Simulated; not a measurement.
# GaSb (CsCl type): Wannier inputs, tried as typed

Does this Wannier input for GaSb (CsCl type) end well? It is run as it stands.

Method: plane waves, PAW; settings as the input shows.

3 further runs of the same task are left out: 3 that didn't finish.

**1. The system as given**

It takes space group Pm-3m (No. 221, cubic). The conventional cell has a = 3.582 Å, b = 3.582 Å, c = 3.582 Å, α = 90.00°, β = 90.00°, γ = 90.00°. Ga (site symmetry m-3m) is surrounded by 8 Sb at 3.10 Å. Sb (site symmetry m-3m) is surrounded by 8 Ga at 3.10 Å.

As a file:

```xyz
2
Lattice="3.5818 0.0000 0.0000 0.0000 3.5818 0.0000 0.0000 0.0000 3.5818" Properties=species:S:1:pos:R:3 pbc="T T T"
Ga    0.0000    0.0000    0.0000
Sb    1.7909    1.7909    1.7909
```

The cell was relaxed beforehand with r2SCAN; those runs aren't shown. No run includes spin-orbit coupling, which matters for Sb.

**2. Input 1**

The input, input.yaml:

```yaml
crystal:
  lattice:
    - [3.5818184809, 0.0, 0.0]
    - [0.0, 3.5818184809, 0.0]
    - [0.0, 0.0, 3.5818184809]
  atoms:
    - { symbol: Ga, position: [0.0, 0.0, 0.0] }
    - { symbol: Sb, position: [0.5, 0.5, 0.5] }
kpoints:
  mp_grid: { grid: [6, 6, 6] }
  band_path:
    path:
      - [[0.0, 0.0, 0.0], [1.076688462136e-50, 0.5, 1.011909958075e-68], [0.5, 0.5, 5.37696132475e-35], [0.0, 0.0, 0.0], [0.5, 0.5, 0.5], [1.076688462136e-50, 0.5, 1.011909958075e-68]]
      - [[0.5, 0.5, 0.5], [0.5, 0.5, 5.37696132475e-35]]
    npoints: 10
hamiltonian:
  xc: pbe
scf:
  occupations: { method: fermi_dirac, width: 0.02 }
  n_extra_bands: 6
output:
  forces: false
  stress: false
  eigenvalues: true
  wannier:
    kmesh: [3, 3, 3]
    projections: [{ species: Ga, l: s, shell: 4 }, { species: Sb, l: p, shell: 5 }]
    minimise: true
    write_hr: true
    conv_tol: 1.0e-08
    max_iter: 1000
    disentanglement: { window: [2.46, 24.46], frozen_window: [8.96, 13.26] }
```

Command:

```sh
$ dft run input.yaml --threads 4 --pin off --max-ram 3686MiB --backend cpu --events-out ev --progress --plain --runs-dir out
```

Log:

```text
Warning: RAYON_NUM_THREADS=4 ignored (pool sized by the plan → 4); use --threads N
scf.n_extra_bands = 6 over 14 filled bands (N_el = 28.0): the run solves 20 bands
Engine: dft, aarch64-unknown-linux-gnu
Pseudopotentials: kind: paw
Pseudopotential: Ga, paw, valence charge 13, recommended cutoff 420 eV (normal), Ga.paw
Pseudopotential: Sb, paw, valence charge 15, recommended cutoff 420 eV (normal), Sb.paw
Functional definition: PBE
  parameter kappa = 0.804
  parameter beta = 0.06672455060314922
  exchange = pbe_x(kappa = kappa, mu = beta*pi^2/3)
  correlation = pbe_c(beta = beta)
Crystal: 2 atoms, lattice volume = 45.953 Å³
Basis set: ecut = 420 eV, 895 PW (Γ)
Bands: 20, of which v1, the nominal top of the filled ones, is band 14 counted from 1 (13 counted from 0)
Symmetry: 48 space group operations
Space group: Pm-3m (ITA 221), of the structure as read, at distance tolerance 3.6e-5 Å
k-points: 20 of 216
Non-local potential: Ga, projectors of the file, l = 0: 2, l = 1: 2, l = 2: 3, l = 3: 1
Non-local potential: Sb, projectors of the file, l = 0: 2, l = 1: 2, l = 2: 2, l = 3: 2
PAW form: soft (Blöchl's): semilocal exchange-correlation on the pseudo side does not see the compensation charge
PAW one-centre angular grid: Ga, 590 points (default); XC on 64 Gauss nodes
PAW one-centre angular grid: Sb, 590 points (default); XC on 64 Gauss nodes
Initial density: superposition of atomic densities (neutral atoms: chi_scale 0, normalization atom), corrected by the library's trained network
Initial wavefunctions: pseudopotential atomic-orbital guess
Functional: x = pbe(κ = 0.804, μ = 0.2195149727645171), c = pbe(β = 0.06672455060314922)
SCF iter   1: F=—  HF=-10267.247810 eV  |F-HF|=—  |Δ(HF+E_count)|=         —  Δρ=1.30e-3  dr2=8.36e-4  ethr=1.77e-3  ⟨swp⟩=7.2  Hψ=2170  notcnv=0
preconditioner: auto → Kerker (q_TF=auto, 2.512 Å⁻¹)  [metal: Δε(μ)=0.028 eV  Ē_g=16.080 eV  σ=0.020 eV  W_gap=0.34  n_scr=18 (ndim 8)  ℏωp=23.2 eV  f_vac=0.000  D(μ)=2.48/eV (n_scr^D=26)]
SCF iter   2: F=—  HF=-10267.246855 eV  |F-HF|=—  |Δ(HF+E_count)|=   9.55e-4  Δρ=7.28e-4  dr2=2.06e-4  ethr=2.99e-6  ⟨swp⟩=2.1  Hψ=869  notcnv=0  defer=13
SCF iter   3: F=—  HF=-10267.246851 eV  |F-HF|=—  |Δ(HF+E_count)|=   3.59e-6  Δρ=2.75e-4  dr2=3.53e-5  ethr=7.35e-7  ⟨swp⟩=2.2  Hψ=661  notcnv=0  defer=13
SCF iter   4: F=—  HF=-10267.246849 eV  |F-HF|=—  |Δ(HF+E_count)|=   2.15e-6  Δρ=9.03e-5  dr2=2.56e-6  ethr=1.26e-7  ⟨swp⟩=2.5  Hψ=515  notcnv=0  defer=13
SCF iter   5: F=—  HF=-10267.246849 eV  |F-HF|=—  |Δ(HF+E_count)|=   2.69e-7  Δρ=3.22e-5  dr2=4.21e-7  ethr=9.16e-9  ⟨swp⟩=2.0  Hψ=648  notcnv=0  defer=13
SCF iter   6: F=—  HF=-10267.246849 eV  |F-HF|=—  |Δ(HF+E_count)|=   4.86e-7  Δρ=1.91e-5  dr2=1.35e-7  ethr=3.57e-10  ⟨swp⟩=6.4  Hψ=1561  notcnv=0
SCF iter   7: F=-10267.246849 eV  HF=-10267.246849 eV  |F-HF|=9.95e-10  |Δ(HF+E_count)|=   3.55e-8  Δρ=2.44e-6  dr2=1.89e-9  ethr=3.57e-10  ⟨swp⟩=2.6  Hψ=797  notcnv=0
SCF 1 converged in 7 iterations: F = -10267.246849 eV  dr2 = 1.89e-9
NSCF: frozen V_eff on 62 k-points
NSCF: frozen V_eff on 7 k-points
the Wannier pass solved 7 of the 27 points of its mesh, and has the states at the others by symmetry: states obtained by the crystal's operations at points that were solved too leave a residual of 2.52e-13 eV (read by the count's bands and the next), within 4.76e-6 eV
NSCF: frozen V_eff on 7 k-points
the Wannier pass solved 7 of the 27 points of its mesh, and has the states at the others by symmetry: states obtained by the crystal's operations at points that were solved too leave a residual of 2.50e-13 eV (read by the count's bands and the next), within 4.76e-6 eV
NSCF: frozen V_eff on 7 k-points
the Wannier pass solved 7 of the 27 points of its mesh, and has the states at the others by symmetry: states obtained by the crystal's operations at points that were solved too leave a residual of 3.21e-13 eV (read by the count's bands and the next), within 4.76e-6 eV
SCF converged after 7 iterations
Free energy (F): -10267.246849 eV
Harris-Foulkes:  -10267.246849 eV  (|F-HF|=9.95e-10)
Internal energy: -10267.244162 eV  (E = F + TS)
E sigma→0 (E₀):  -10267.245505 eV
Entropy (-TS):   -0.002687 eV (-1.343 meV/atom)
Fermi energy:    10.755257 eV
--- Per-component energies (eV) ---
  E_band       = -177.308154
  E_kinetic    = 321.177866
  E_local      = -3227.529755  (includes V_loc(G=0)·N_el)
  E_nonlocal   = 783.561252
  E_hartree    = 1499.036477
  E_xc         = -208.039752
  E_vxc        = -154.591110  (∫ρ·V_xc dr)
  E_paw        = -6559.696340  (= ΣΔE_a)
  E_vpaw       = -897.999740  (= ΣTr[D̂ρ^β])
  E_aug_tail   = -0.000114  (compensation charges beyond the density's cutoff)
  E_ewald      = -2875.753797
  E_smearing   = -0.002687  (= −TS)
  E_closure    = 0.000000  (closes the sum)
  Σ components = -10267.246849   (vs F -10267.246849, Δ=0.00e0)
--- Band table (eV; the first three rows and the last of 20) ---
  k-point 0: bands = ["-18.4382", "-18.4382", "-18.4038", "-18.4038", "-18.4038", "-4.0232", "-4.0232", "-3.9720", "-3.9720", "-3.9720", "-1.4761", "8.7287", "10.2110", "10.2110", "10.2110", "14.8654", "14.8654", "19.5683", "19.5683", "19.5683"]
  k-point 1: bands = ["-18.4379", "-18.4291", "-18.4063", "-18.4063", "-18.4035", "-4.0223", "-4.0108", "-3.9784", "-3.9784", "-3.9719", "-1.1666", "6.8315", "10.5543", "10.5543", "10.8516", "15.1458", "16.9660", "18.0840", "18.2873", "18.2873"]
  k-point 2: bands = ["-18.4372", "-18.4113", "-18.4113", "-18.4108", "-18.4030", "-4.0205", "-3.9912", "-3.9912", "-3.9866", "-3.9716", "-0.2878", "4.2748", "11.5202", "11.5202", "11.8405", "15.5123", "15.9713", "15.9713", "15.9849", "19.5150"]
  k-point 19: bands = ["-18.4247", "-18.4247", "-18.4247", "-18.3813", "-18.3813", "-4.0298", "-4.0298", "-4.0298", "-3.9355", "-3.9355", "3.5319", "7.4754", "8.3260", "8.3260", "8.3260", "10.0978", "10.0978", "10.0978", "29.6336", "29.6336"]
Wannier search: line search 1 of at most 1000: gauge-dependent spread (as the search counts it) 15.3320282 Å², largest recent change 1.8e1 Å² and fall left 1.3e1 Å² against conv_tol 1.0e-8 Å², 0 stops escaped
Wannier search: line search 100 of at most 1000: gauge-dependent spread (as the search counts it) 4.6002616 Å², largest recent change 5.0e-3 Å² and fall left 1.7e-1 Å² against conv_tol 1.0e-8 Å², 0 stops escaped
Wannier search: line search 200 of at most 1000: gauge-dependent spread (as the search counts it) 4.3214931 Å², largest recent change 8.7e-3 Å² and fall left 9.4e-2 Å² against conv_tol 1.0e-8 Å², 0 stops escaped
Wannier search: line search 300 of at most 1000: gauge-dependent spread (as the search counts it) 4.0872041 Å², largest recent change 7.3e-4 Å² and fall left 1.7e-2 Å² against conv_tol 1.0e-8 Å², 0 stops escaped
Wannier search: line search 400 of at most 1000: gauge-dependent spread (as the search counts it) 4.0553003 Å², largest recent change 4.4e-4 Å² and fall left 8.8e-3 Å² against conv_tol 1.0e-8 Å², 0 stops escaped
Wannier search: line search 500 of at most 1000: gauge-dependent spread (as the search counts it) 4.0422763 Å², largest recent change 2.3e-5 Å² and fall left 3.9e-4 Å² against conv_tol 1.0e-8 Å², 0 stops escaped
Wannier search: line search 600 of at most 1000: gauge-dependent spread (as the search counts it) 4.0421626 Å², largest recent change 1.8e-8 Å² and fall left 2.6e-7 Å² against conv_tol 1.0e-8 Å², 0 stops escaped
WARN: <dir> by an estimate from the overlaps, the levels of the selected subspace lie 0.869 eV from the frozen bands on average, midway between mesh points. Up to 0.02 eV counts as a good interpolation. More projections, another frozen window or a finer output.wannier.kmesh can bring them closer
WARN: <dir> 98 periodic images of 58 elements of H(R) lie 4.88e-4 to 1.95e-3 Å beyond their element's nearest image, near the 9.77e-4 Å window within which an element is shared among its images; whether they share it moves the interpolated H(k) by 9.9e-1 eV (Frobenius norm, root mean square over the Brillouin zone); at the model's own mesh points H(k) does not change
```

Run time: 1.8 s. Hardware: 4 threads of Arm Neoverse V1, shared host; peak memory 0.3 GiB.

The windows are typed on the program's own energy scale, on which the last band filled by count tops at 12.49 eV (the bands overlap, so it is not filled everywhere).

The head of wannier.spreads.toml:

```toml
omega_i_ang2 = 15.069147553773288
omega_d_ang2 = 0.0001512997168210895
omega_od_ang2 = 4.0555090452367075
omega_total_ang2 = 19.124807898726814
least_projectability = 0.01850247440358057
b_vectors_match_mmn = true
n_iter = 656
converged = true
rejected_fitted_steps = 7
dis_converged = true
dis_n_iter = 40
dis_n_moved = 1
dis_level_miss = 0.8692721818278433
```

The functions (centres in Å, on-site energies from the highest level of the last filled band):

| n | x | y | z | spread (Å²) | on-site (eV) | nearest atoms | distance (Å) |
| --- | --- | --- | --- | --- | --- | --- | --- |
| 1 | 0.000 | 0.000 | 0.001 | 4.570 | -3.754 | Ga1 | 0.00 |
| 2 | 1.791 | 1.791 | 1.791 | 3.242 | -3.349 | Sb2 | 0.00 |
| 3 | 1.791 | 1.790 | 1.791 | 5.656 | -2.233 | Sb2 | 0.00 |
| 4 | 1.793 | 1.791 | 1.791 | 5.656 | -2.233 | Sb2 | 0.00 |

Along the path each interpolated band stays within 2.35, 3.62, 5.35, 6.01 eV of the nearest computed level, from the lowest band up; bands outside the frozen window needn't match, and between the mesh's points a coarse mesh lets the others stray too.

Misses of an eV or more mean that the model does not follow those bands.

The least projectability is 0.02: some state is hardly reached by the trial orbitals.

**3. How the runs ended**

```tsv
input	settings	ended	result	time
1	PBE, 4 functions, 3×3×3, window 2.46 to 24.46 eV, frozen 8.96 to 13.26 eV	converged	spread 19.12 Å²	1.8 s
```

**Reading.** 1 converged. These numbers test the settings; they aren't properties of the solid.
